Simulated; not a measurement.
# Te3Mo: a trial structure relaxed, part 2 of 3

Aim: relax Te3Mo from this start, TiAl3 (D0_22) type (I4/mmm, No. 139), and see where it ends.

DFT PBE, scalar-relativistic, plane waves, PAW. The steps go on from the part before.

## Step 4: Relaxing cell and atoms

Contents of input.yaml:

```yaml
crystal:
  lattice:
    - [0.0, 3.5906235332, 3.5906235332]
    - [3.5906235332, 0.0, 3.5906235332]
    - [3.5906235332, 3.5906235332, 0.0]
  atoms:
    - { symbol: Te, position: [0.5, 0.5, 0.5] }
    - { symbol: Te, position: [0.25, 0.25, 0.25] }
    - { symbol: Te, position: [0.75, 0.75, 0.75] }
    - { symbol: Mo, position: [0.0, 0.0, 0.0] }
basis:
  ecutwfc: 420
kpoints:
  mp_grid: { grid: [12, 12, 12] }
hamiltonian:
  xc: pbe
scf:
  occupations: { method: gaussian, width: 0.1 }
output:
  forces: true
  stress: true
  eigenvalues: true
  write_density: true
  write_potential: true
  elf: true
  volumetric_format: npy
relax:
  adjacent_minimum: "off"
  f_tol: 0.01
  max_steps: 80
  cell: { stress_tol: 0.05 }
```

Command:

```bash
$ dft run input.yaml --threads 1 --pin off --max-ram 2560MiB --backend cpu --events-out ev --progress --plain --runs-dir out
```

Output:

```text
Warning: RAYON_NUM_THREADS=1 ignored (pool sized by the plan → 1); use --threads N
Engine: dft, x86_64-unknown-linux-gnu
Pseudopotentials: kind: paw
Pseudopotential: Te, paw, valence charge 16, recommended cutoff 420 eV (normal), Te.paw
Pseudopotential: Mo, paw, valence charge 14, recommended cutoff 420 eV (normal), Mo.paw
Functional definition: PBE
  parameter kappa = 0.804
  parameter beta = 0.06672455060314922
  exchange = pbe_x(kappa = kappa, mu = beta*pi^2/3)
  correlation = pbe_c(beta = beta)
Crystal: 4 atoms, lattice volume = 92.585 Å³
Basis set: ecut = 420 eV, 1837 PW (Γ), exchange–correlation on 72×72×72 points (8 copies of the dense FFT grid, shifted against one another)
Bands: 38, of which v1, the nominal top of the filled ones, is band 31 counted from 1 (30 counted from 0)
Symmetry: 48 space group operations
Space group: Fm-3m (ITA 225), of the structure as read, at distance tolerance 4.5e-5 Å
k-points: 72 of 1728
Non-local potential: Te, projectors of the file, l = 0: 2, l = 1: 2, l = 2: 2, l = 3: 2
Non-local potential: Mo, projectors of the file, l = 0: 3, l = 1: 2, l = 2: 2, l = 3: 1
PAW form: soft (Blöchl's): semilocal exchange-correlation on the pseudo side does not see the compensation charge
PAW one-centre angular grid: Te, 590 points (default); XC on 64 Gauss nodes
PAW one-centre angular grid: Mo, 590 points (default); XC on 64 Gauss nodes
Initial density: superposition of atomic densities (neutral atoms: chi_scale 0, normalization atom), corrected by the library's trained network
Initial wavefunctions: pseudopotential atomic-orbital guess
Functional: x = pbe(κ = 0.804, μ = 0.2195149727645171), c = pbe(β = 0.06672455060314922)
SCF iter   1: F=—  HF=-25893.251579 eV  |F-HF|=—  |Δ(HF+E_count)|=         —  Δρ=5.17e-3  dr2=3.91e-2  ethr=1.77e-3  ⟨swp⟩=7.1  Hψ=10975  notcnv=0
preconditioner: auto → Kerker (q_TF=auto, 2.552 Å⁻¹)  [metal: Δε(μ)=0.007 eV  Ē_g=7.530 eV  σ=0.100 eV  W_gap=0.04  n_scr=26 (ndim 8)  ℏωp=18.9 eV  f_vac=0.000  D(μ)=3.20/eV (n_scr^D=26)]
SCF iter   2: F=—  HF=-25893.248178 eV  |F-HF|=—  |Δ(HF+E_count)|=   3.40e-3  Δρ=3.17e-3  dr2=1.68e-2  ethr=6.30e-5  ⟨swp⟩=2.0  Hψ=3637  notcnv=0
SCF iter   3: F=—  HF=-25893.245093 eV  |F-HF|=—  |Δ(HF+E_count)|=   3.09e-3  Δρ=5.00e-4  dr2=3.75e-4  ethr=2.71e-5  ⟨swp⟩=2.0  Hψ=3262  notcnv=0
SCF iter   4: F=—  HF=-25893.245042 eV  |F-HF|=—  |Δ(HF+E_count)|=   5.10e-5  Δρ=1.76e-4  dr2=1.01e-5  ethr=6.05e-7  ⟨swp⟩=2.0  Hψ=3494  notcnv=0
SCF iter   5: F=—  HF=-25893.245048 eV  |F-HF|=—  |Δ(HF+E_count)|=   6.63e-6  Δρ=2.27e-5  dr2=5.88e-7  ethr=1.63e-8  ⟨swp⟩=2.8  Hψ=4741  notcnv=0
SCF iter   6: F=-25893.245048 eV  HF=-25893.245048 eV  |F-HF|=2.12e-8  |Δ(HF+E_count)|=   1.93e-8  Δρ=8.67e-6  dr2=7.72e-8  ethr=1.61e-10  ⟨swp⟩=13.9  Hψ=20729  notcnv=0
SCF 1 converged in 6 iterations: F = -25893.245048 eV  dr2 = 7.72e-8
relax step   1: F+E_penalty+E_count = -25893.24504841 eV  Δ(F+E_penalty+E_count) = +0.000e0 eV  max|allowed force component| = 2.024e-18 eV/Å  Δτ_max = 0.0000 Å  P = -0.253 GPa  Ω = 92.585 Å³  (6 SCF iters, dr2 threshold 1.00e-7 eV, accepted)
Crystal: 4 atoms, lattice volume = 92.022 Å³
Basis set: ecut = 420 eV, 1807 PW (Γ), exchange–correlation on 72×72×72 points (8 copies of the dense FFT grid, shifted against one another)
Initial density: handed on by an earlier stage of this run
Initial wavefunctions: those handed on with the density
iter 1 solved again at ethr=2.76e-7 eV; its pass at ethr=3.10e-3 eV (dr2=1.71e-4 eV) is discarded
SCF iter   1: F=—  HF=-25893.245125 eV  |F-HF|=—  |Δ(HF+E_count)|=         —  Δρ=2.61e-4  dr2=1.79e-4  ethr=2.76e-7  ⟨swp⟩=2.6  Hψ=12488  notcnv=0
preconditioner: auto → Kerker (q_TF=auto, 2.555 Å⁻¹)  [metal: Δε(μ)=0.018 eV  Ē_g=7.565 eV  σ=0.100 eV  W_gap=0.10  n_scr=26 (ndim 8)  ℏωp=19.0 eV  f_vac=0.000  D(μ)=3.17/eV (n_scr^D=26)]
SCF iter   2: F=—  HF=-25893.245115 eV  |F-HF|=—  |Δ(HF+E_count)|=   1.02e-5  Δρ=1.54e-4  dr2=6.30e-5  ethr=2.76e-7  ⟨swp⟩=1.0  Hψ=2736  notcnv=0
SCF iter   3: F=—  HF=-25893.245107 eV  |F-HF|=—  |Δ(HF+E_count)|=   8.29e-6  Δρ=2.49e-5  dr2=8.89e-7  ethr=1.02e-7  ⟨swp⟩=1.1  Hψ=2742  notcnv=0
iter 4 did not close the SCF: its close was put off for the readings that it lacked (scf_convergence_deferred on its scf_iter line)
SCF iter   4: F=-25893.245106 eV  HF=-25893.245106 eV  |F-HF|=1.66e-8  |Δ(HF+E_count)|=   2.47e-7  Δρ=3.71e-6  dr2=1.70e-8  ethr=1.43e-9  ⟨swp⟩=2.1  Hψ=3736  notcnv=0
iter 5 did not close the SCF: its close was put off for the readings that it lacked (scf_convergence_deferred on its scf_iter line)
SCF iter   5: F=-25893.245106 eV  HF=-25893.245106 eV  |F-HF|=6.18e-10  |Δ(HF+E_count)|=   4.53e-9  Δρ=1.20e-6  dr2=1.36e-9  ethr=2.75e-11  ⟨swp⟩=2.0  Hψ=4876  notcnv=0
SCF iter   6: F=-25893.245106 eV  HF=-25893.245106 eV  |F-HF|=3.64e-11  |Δ(HF+E_count)|=  1.82e-11  Δρ=3.41e-7  dr2=1.15e-10  ethr=2.19e-12  ⟨swp⟩=6.1  Hψ=15773  notcnv=0
SCF 2 converged in 6 iterations: F = -25893.245106 eV  dr2 = 1.15e-10
relax step   2: F+E_penalty+E_count = -25893.24510646 eV  Δ(F+E_penalty+E_count) = -5.805e-5 eV  max|allowed force component| = 1.055e-17 eV/Å  Δτ_max = 0.0000 Å  P = +0.294 GPa  Ω = 92.022 Å³  energy of the carried Pulay correction = +1.238e-4 eV  (6 SCF iters, dr2 threshold 1.60e-7 eV, rejected (line search))
Crystal: 4 atoms, lattice volume = 92.323 Å³
iter 1 solved again at ethr=8.47e-8 eV; its pass at ethr=3.10e-3 eV (dr2=5.25e-5 eV) is discarded
SCF iter   1: F=—  HF=-25893.245320 eV  |F-HF|=—  |Δ(HF+E_count)|=         —  Δρ=1.42e-4  dr2=5.36e-5  ethr=8.47e-8  ⟨swp⟩=2.5  Hψ=12449  notcnv=0
preconditioner: auto → Kerker (q_TF=auto, 2.553 Å⁻¹)  [metal: Δε(μ)=0.018 eV  Ē_g=7.547 eV  σ=0.100 eV  W_gap=0.10  n_scr=26 (ndim 8)  ℏωp=18.9 eV  f_vac=0.000  D(μ)=3.18/eV (n_scr^D=26)]
SCF iter   2: F=—  HF=-25893.245321 eV  |F-HF|=—  |Δ(HF+E_count)|=   1.41e-6  Δρ=8.37e-5  dr2=1.88e-5  ethr=8.47e-8  ⟨swp⟩=1.0  Hψ=2736  notcnv=0
SCF iter   3: F=—  HF=-25893.245311 eV  |F-HF|=—  |Δ(HF+E_count)|=   9.79e-6  Δρ=1.35e-5  dr2=2.58e-7  ethr=3.03e-8  ⟨swp⟩=1.1  Hψ=2741  notcnv=0
SCF iter   4: F=—  HF=-25893.245314 eV  |F-HF|=—  |Δ(HF+E_count)|=   2.49e-6  Δρ=2.00e-6  dr2=4.74e-9  ethr=4.15e-10  ⟨swp⟩=2.2  Hψ=3811  notcnv=0
SCF iter   5: F=—  HF=-25893.245314 eV  |F-HF|=—  |Δ(HF+E_count)|=   1.50e-9  Δρ=6.66e-7  dr2=3.94e-10  ethr=7.65e-12  ⟨swp⟩=2.0  Hψ=4894  notcnv=0
SCF iter   6: F=-25893.245314 eV  HF=-25893.245314 eV  |F-HF|=1.09e-11  |Δ(HF+E_count)|=  2.55e-11  Δρ=1.84e-7  dr2=3.10e-11  ethr=1.00e-12  ⟨swp⟩=7.6  Hψ=14035  notcnv=0
SCF 3 converged in 6 iterations: F = -25893.245314 eV  dr2 = 3.10e-11
relax step   3: F+E_penalty+E_count = -25893.24531398 eV  Δ(F+E_penalty+E_count) = -2.656e-4 eV  max|allowed force component| = 2.255e-17 eV/Å  Δτ_max = 0.0000 Å  P = -0.002 GPa  Ω = 92.323 Å³  energy of the carried Pulay correction = +5.735e-5 eV  (6 SCF iters, accepted)
Initial wavefunctions: pseudopotential atomic-orbital guess (no wavefunctions were taken with the density)
iter 1 solved again at ethr=7.25e-8 eV; its pass at ethr=3.10e-3 eV (dr2=4.49e-5 eV) is discarded
SCF iter   1: F=—  HF=-25893.245261 eV  |F-HF|=—  |Δ(HF+E_count)|=         —  Δρ=3.09e-6  dr2=1.24e-9  ethr=7.25e-8  ⟨swp⟩=4.0  Hψ=18088  notcnv=0
eigensolver tolerance schedule: the retry pair's looser diagonalisation over-reported the residual by 36273.58 of it (diagonalisation noise at 5.57 of the residual, at the tolerance the schedule requests for it); recorded, not acted on — ethr = c·dr2/N_el stays at c = 1.0e-1
preconditioner: auto → Kerker (q_TF=auto, 2.553 Å⁻¹)  [metal: Δε(μ)=0.017 eV  Ē_g=7.547 eV  σ=0.100 eV  W_gap=0.09  n_scr=26 (ndim 8)  ℏωp=18.9 eV  f_vac=0.000  D(μ)=3.18/eV (n_scr^D=26)]
SCF iter   2: F=—  HF=-25893.245262 eV  |F-HF|=—  |Δ(HF+E_count)|=   1.48e-7  Δρ=1.57e-6  dr2=3.42e-10  ethr=2.00e-12  ⟨swp⟩=3.7  Hψ=7543  notcnv=0
SCF iter   3: F=—  HF=-25893.245262 eV  |F-HF|=—  |Δ(HF+E_count)|=  4.58e-10  Δρ=2.81e-7  dr2=4.11e-11  ethr=1.00e-12  ⟨swp⟩=2.0  Hψ=4381  notcnv=0
iter 4 did not close the SCF: its close was put off for the readings that it lacked (scf_convergence_deferred on its scf_iter line)
SCF iter   4: F=-25893.245262 eV  HF=-25893.245262 eV  |F-HF|=0.00e0  |Δ(HF+E_count)|=  1.46e-11  Δρ=1.23e-7  dr2=7.72e-12  ethr=1.00e-12  ⟨swp⟩=1.0  Hψ=2736  notcnv=0
iter 5 did not close the SCF: its close was put off for the readings that it lacked (scf_convergence_deferred on its scf_iter line)
SCF iter   5: F=-25893.245262 eV  HF=-25893.245262 eV  |F-HF|=1.09e-11  |Δ(HF+E_count)|=  1.09e-11  Δρ=2.92e-8  dr2=6.71e-13  ethr=1.00e-12  ⟨swp⟩=1.0  Hψ=2736  notcnv=0
iter 6 did not close the SCF: its close was put off for the readings that it lacked (scf_convergence_deferred on its scf_iter line)
SCF iter   6: F=-25893.245262 eV  HF=-25893.245262 eV  |F-HF|=0.00e0  |Δ(HF+E_count)|=  1.09e-11  Δρ=5.57e-9  dr2=3.08e-14  ethr=1.00e-12  ⟨swp⟩=1.0  Hψ=2736  notcnv=0
iter 7 did not close the SCF: its close was put off for the readings that it lacked (scf_convergence_deferred on its scf_iter line)
SCF iter   7: F=-25893.245262 eV  HF=-25893.245262 eV  |F-HF|=7.28e-12  |Δ(HF+E_count)|=  7.28e-12  Δρ=1.62e-9  dr2=2.98e-15  ethr=1.00e-12  ⟨swp⟩=1.0  Hψ=2736  notcnv=0
SCF iter   8: F=-25893.245262 eV  HF=-25893.245262 eV  |F-HF|=7.28e-12  |Δ(HF+E_count)|=  7.28e-12  Δρ=1.03e-9  dr2=7.38e-16  ethr=1.00e-12  ⟨swp⟩=2.7  Hψ=7283  notcnv=0
SCF 4 converged in 8 iterations: F = -25893.245262 eV  dr2 = 7.38e-16
relax step   4: F+E_penalty+E_count = -25893.24526154 eV  Δ(F+E_penalty+E_count) = +5.243e-5 eV  max|allowed force component| = 2.241e-17 eV/Å  Δτ_max = 0.0000 Å  P = -0.002 GPa  Ω = 92.323 Å³  stress off target by 1.56e-3 GPa  SCF on the basis re-selected at this cell (its energy is not comparable with the rows above)  (8 SCF iters)
basis re-selected at this cell: Δ(F+E_penalty+E_count) = +5.243e-5 eV, ΔP = +0.000 GPa vs the last step (what re-selecting the basis moved, of the pressure what is left beyond the Pulay correction that the steps carried, after the strain that the cell walked since its last selection, with what the two solves' SCF thresholds leave and, on support functions, any second-order correction that the steps lacked; it is no measure of the basis error at this ecutwfc). This SCF's stress stands 1.56e-3 GPa from its target on what of the cell is left free (relax.cell.stress_tol is 5.00e-2 GPa) and its largest allowed force component is 2.24e-17 eV/Å (relax.f_tol is 1.00e-2 eV/Å): within both
SCF converged after 8 iterations
Free energy (F): -25893.245262 eV
Harris-Foulkes:  -25893.245262 eV  (|F-HF|=7.28e-12)
Internal energy: -25893.229342 eV  (E = F + TS)
E sigma→0 (E₀):  -25893.237302 eV
Entropy (-TS):   -0.015920 eV (-3.980 meV/atom)
Fermi energy:    14.722945 eV
--- Per-component energies (eV) ---
  E_band       = -673.609205
  E_kinetic    = 982.511642
  E_local      = -3583.505491  (includes V_loc(G=0)·N_el)
  E_nonlocal   = -786.635450
  E_hartree    = 2269.124454
  E_xc         = -556.342671
  E_vxc        = -541.496291  (∫ρ·V_xc dr)
  E_paw        = -17187.971074  (= ΣΔE_a)
  E_vpaw       = -1282.731918  (= ΣTr[D̂ρ^β])
  E_aug_tail   = -0.000608  (compensation charges beyond the density's cutoff)
  E_ewald      = -7030.410144
  E_smearing   = -0.015920  (= −TS)
  E_closure    = 0.000000  (closes the sum)
  Σ components = -25893.245262   (vs F -25893.245262, Δ=0.00e0)
--- Forces (eV/Å), atoms counted from 1 ---
  atom   1  Te     0.00000000    -0.00000000     0.00000000
  atom   2  Te     0.00000000     0.00000000     0.00000000
  atom   3  Te    -0.00000000    -0.00000000    -0.00000000
  atom   4  Mo    -0.00000000     0.00000000     0.00000000
  max |Σ_I F_I| component: 2.89e-18 eV/Å
--- Stress (GPa, compression-positive) ---
       -0.001557       0.000000       0.000000
        0.000000      -0.001557       0.000000
        0.000000       0.000000      -0.001557
  P = ⅓ Tr σ = -0.0016 GPa (-0.016 kbar)
--- Band table (eV; the first three rows and the last of 72) ---
  k-point 0: bands = ["-46.4377", "-23.1803", "-23.1803", "-23.1803", "-23.1651", "-23.1651", "-22.7199", "-22.7199", "-22.7149", "-22.7149", "-22.7149", "-22.7015", "-22.7015", "-22.7015", "-22.6962", "-22.6962", "-20.4909", "-20.4909", "-20.4909", "-0.1187", "4.5102", "5.7409", "9.7657", "9.7657", "9.7657", "10.6502", "10.6502", "10.6502", "13.4769", "13.4769", "14.3536", "14.3536", "14.3536", "16.3017", "16.3017", "16.3017", "17.9945", "20.2306"]
  k-point 1: bands = ["-46.4377", "-23.1803", "-23.1803", "-23.1803", "-23.1651", "-23.1651", "-22.7195", "-22.7195", "-22.7147", "-22.7147", "-22.7143", "-22.7021", "-22.7017", "-22.7017", "-22.6966", "-22.6966", "-20.4913", "-20.4909", "-20.4909", "-0.0642", "4.4272", "5.6147", "9.6114", "9.6951", "9.6951", "10.6997", "10.6997", "11.2008", "13.5651", "13.5651", "13.9179", "14.2911", "14.2911", "16.3658", "16.3658", "16.5242", "18.3529", "20.2948"]
  k-point 2: bands = ["-46.4377", "-23.1805", "-23.1805", "-23.1801", "-23.1650", "-23.1650", "-22.7184", "-22.7184", "-22.7138", "-22.7138", "-22.7126", "-22.7034", "-22.7022", "-22.7022", "-22.6978", "-22.6978", "-20.4923", "-20.4911", "-20.4911", "0.0973", "4.1819", "5.2954", "9.5298", "9.5298", "9.6455", "10.8201", "10.8201", "12.2431", "13.1942", "13.7296", "13.7296", "14.2054", "14.2054", "16.5363", "16.5363", "16.7062", "19.2608", "20.4835"]
  k-point 71: bands = ["-46.4377", "-23.1814", "-23.1801", "-23.1801", "-23.1645", "-23.1643", "-22.7152", "-22.7152", "-22.7120", "-22.7098", "-22.7066", "-22.7066", "-22.7056", "-22.7018", "-22.7018", "-22.7018", "-20.4950", "-20.4950", "-20.4932", "2.2770", "2.7333", "2.7333", "7.6032", "10.0615", "10.0615", "11.4449", "12.8184", "12.9806", "14.2659", "14.2659", "14.3343", "14.5508", "15.4691", "16.5053", "16.5053", "16.7942", "19.3346", "20.5574"]
--- Relaxed structure (3 steps of the walk, 2 accepted, 1 SCFs on fresh bases) ---
  F+E_penalty+E_count = -25893.24526154 eV   max|allowed force component| = 2.241e-17 eV/Å   (the final SCF, on the basis selected at the relaxed cell)
  cell:  # Å, volume = 92.3235 Å³
    - [-1.4012273090462873e-34, 3.5872420220368966, 3.5872420220368966]
    - [3.5872420220368966, 1.2738430082239003e-35, 3.5872420220368966]
    - [3.5872420220368966, 3.5872420220368966, 2.8024546180925747e-34]
  atoms:
    - { symbol: Te, position: [0.49999999999999994, 0.49999999999999994, 0.49999999999999994] }
    - { symbol: Te, position: [0.24999999999999997, 0.24999999999999997, 0.24999999999999997] }
    - { symbol: Te, position: [0.7499999999999999, 0.7499999999999999, 0.7499999999999999] }
    - { symbol: Mo, position: [8.468200650980413e-37, -8.468200650980413e-37, -2.3571280162522798e-37] }
```

It took 45 s on 1 thread of Intel Xeon Platinum 8488C (Sapphire Rapids), shared host; peak memory 0.54 GiB.

Step by step:

```
step  E - E(step 1) (eV/cell)  largest force component (eV/Å)  pressure (GPa)  volume (Å³)
   1                   0.0000                          0.0000           -0.25        92.58
   2                  -0.0001                          0.0000            0.29        92.02
   3                  -0.0003                          0.0000            0.00        92.32
   4                  -0.0002                          0.0000            0.00        92.32
```

Step 1 is the start. Step 4 repeats the geometry before it on a plane-wave basis chosen anew for that cell, so its energy need not be comparable with the rows above. Step 2 was tried and not accepted.

Lengths and angles in the start's conventional setting:

|  | before | after | change |
| --- | --- | --- | --- |
| a (Å) | 7.181 | 7.174 | -0.1 % |
| b (Å) | 7.181 | 7.174 | -0.1 % |
| c (Å) | 7.181 | 7.174 | -0.1 % |
| volume (Å³/atom) | 23.15 | 23.08 | -0.3 % |
| shortest distance (Å) | 3.110 | 3.107 | -0.1 % |
| space group (0.01 Å) | Fm-3m | Fm-3m | same |

Forces and stress were held to the start's 48 operations: a distortion of lower symmetry was not tested.

Axes a, b and c in the maps are those of this run's conventional cell (a, b, c = 7.174, 7.174, 7.174 Å).

Density in a lattice plane of the grid's cell (edges 7.17 and 7.17 Å, at 0.000 of the third edge), which holds Te and Mo.

Ten even steps from ' ' (0.12 e/Å³) to '@' (17.53 e/Å³):
```
--::..              ..==++==..              ..::
....                    ..                    ..
                                                
                                                
                                                
                                                
                                                
..                    ......                    
++==..              ..::--::..              ..==
@@**::              ::------::              ::**
++==..              ..::--::..              ..==
..                    ......                    
                                                
                                                
                                                
                                                
                                                
....                    ..                    ..
--::..              ..==++==..              ..::
----::              ::**@@**::              ::--
```
Columns run along the first of these edges and rows up along the second, over one cell in 24 and 20 even steps from the bottom left corner. Atoms in the plane (fractional): Te at (0.00, 0.50), Te at (0.50, 1.00), Mo at (0.00, 0.00), Mo at (0.50, 0.50).

ELF in the same plane.

Ten even steps from '0' (0.03) to '9' (0.76):
```
898422246641014664222489
874212225665456652221247
332122112466666421122123
222221111235553211112222
322111111122322111111122
553211112222222221111235
666421122123332122112466
456652221247874212225665
014664222489898422246641
402665322697379622356620
014664222489898422246641
456652221247874212225665
666421122123332122112466
553211112222222221111235
322111111122322111111122
222221111235553211112222
332122112466666421122123
874212225665456652221247
898422246641014664222489
379622356620402665322697
```
Columns run along the first of these edges and rows up along the second, over one cell in 24 and 20 even steps from the bottom left corner. Atoms in the plane (fractional): Te at (0.00, 0.50), Te at (0.50, 1.00), Mo at (0.00, 0.00), Mo at (0.50, 0.50).

Both are smooth fields of the valence electrons: close to the nuclei they are not physical.

Outside the cores ELF peaks at 0.68 on the Te–Mo line, 1.3 Å from Te; 0.54 beside Te, off the lines to its neighbours, 1.2 Å from Te.

## Step 5: A further run, with the input changed

input.yaml: that of step 4 with these lines changed.

```diff
@@ -17,11 +17,8 @@
 scf:
-  occupations: { method: gaussian, width: 0.1 }
+  occupations: { method: fixed }
+  max_iter: 60
 output:
   forces: true
+  eigenvalues: true
   stress: true
-  eigenvalues: true
-  write_density: true
-  write_potential: true
-  elf: true
-  volumetric_format: npy
 relax:
```

Command:

```bash
$ dft run input.yaml --threads 1 --pin off --max-ram 2560MiB --backend cpu --events-out ev --progress --plain --runs-dir out
```

Output, shortened:

```text
Warning: RAYON_NUM_THREADS=1 ignored (pool sized by the plan → 1); use --threads N
[...]
Pseudopotentials: kind: paw
Pseudopotential: Te, paw, valence charge 16, recommended cutoff 420 eV (normal), Te.paw
Pseudopotential: Mo, paw, valence charge 14, recommended cutoff 420 eV (normal), Mo.paw
Functional definition: PBE
[...]
Crystal: 4 atoms, lattice volume = 92.585 Å³
Basis set: ecut = 420 eV, 1837 PW (Γ), exchange–correlation on 72×72×72 points (8 copies of the dense FFT grid, shifted against one another)
[...]
WARN: a fill by count may have filled part of one level: at k-index 0 the highest filled band, 13.903367 eV, and the lowest empty band, 13.903367 eV, stand 1.243e-14 eV apart, within the solve's uncertainty, 6.325e-6 eV. If they are one level, whatever splits it, however little, can move [...]
  cell:  # Å, volume = 94.5394 Å³
    - [1.9227067867604607e-34, 3.615715423977763, 3.615715423977763]
    - [3.615715423977763, 2.559628298427378e-34, 3.615715423977763]
    - [3.615715423977763, 3.615715423977763, 3.8215290246716924e-35]
  atoms:
    - { symbol: Te, position: [0.49999999999999994, 0.49999999999999994, 0.49999999999999994] }
    - { symbol: Te, position: [0.24999999999999997, 0.24999999999999997, 0.24999999999999997] }
    - { symbol: Te, position: [0.7499999999999999, 0.7499999999999999, 0.7499999999999999] }
    - { symbol: Mo, position: [-1.8551470498281836e-37, -2.990060539134836e-37, -6.61305360115223e-37] }
```

Wall time 54 s (1 thread of Intel Xeon Platinum 8488C (Sapphire Rapids), shared host); peak memory 0.52 GiB.

(Continued in part 3 of 3.)
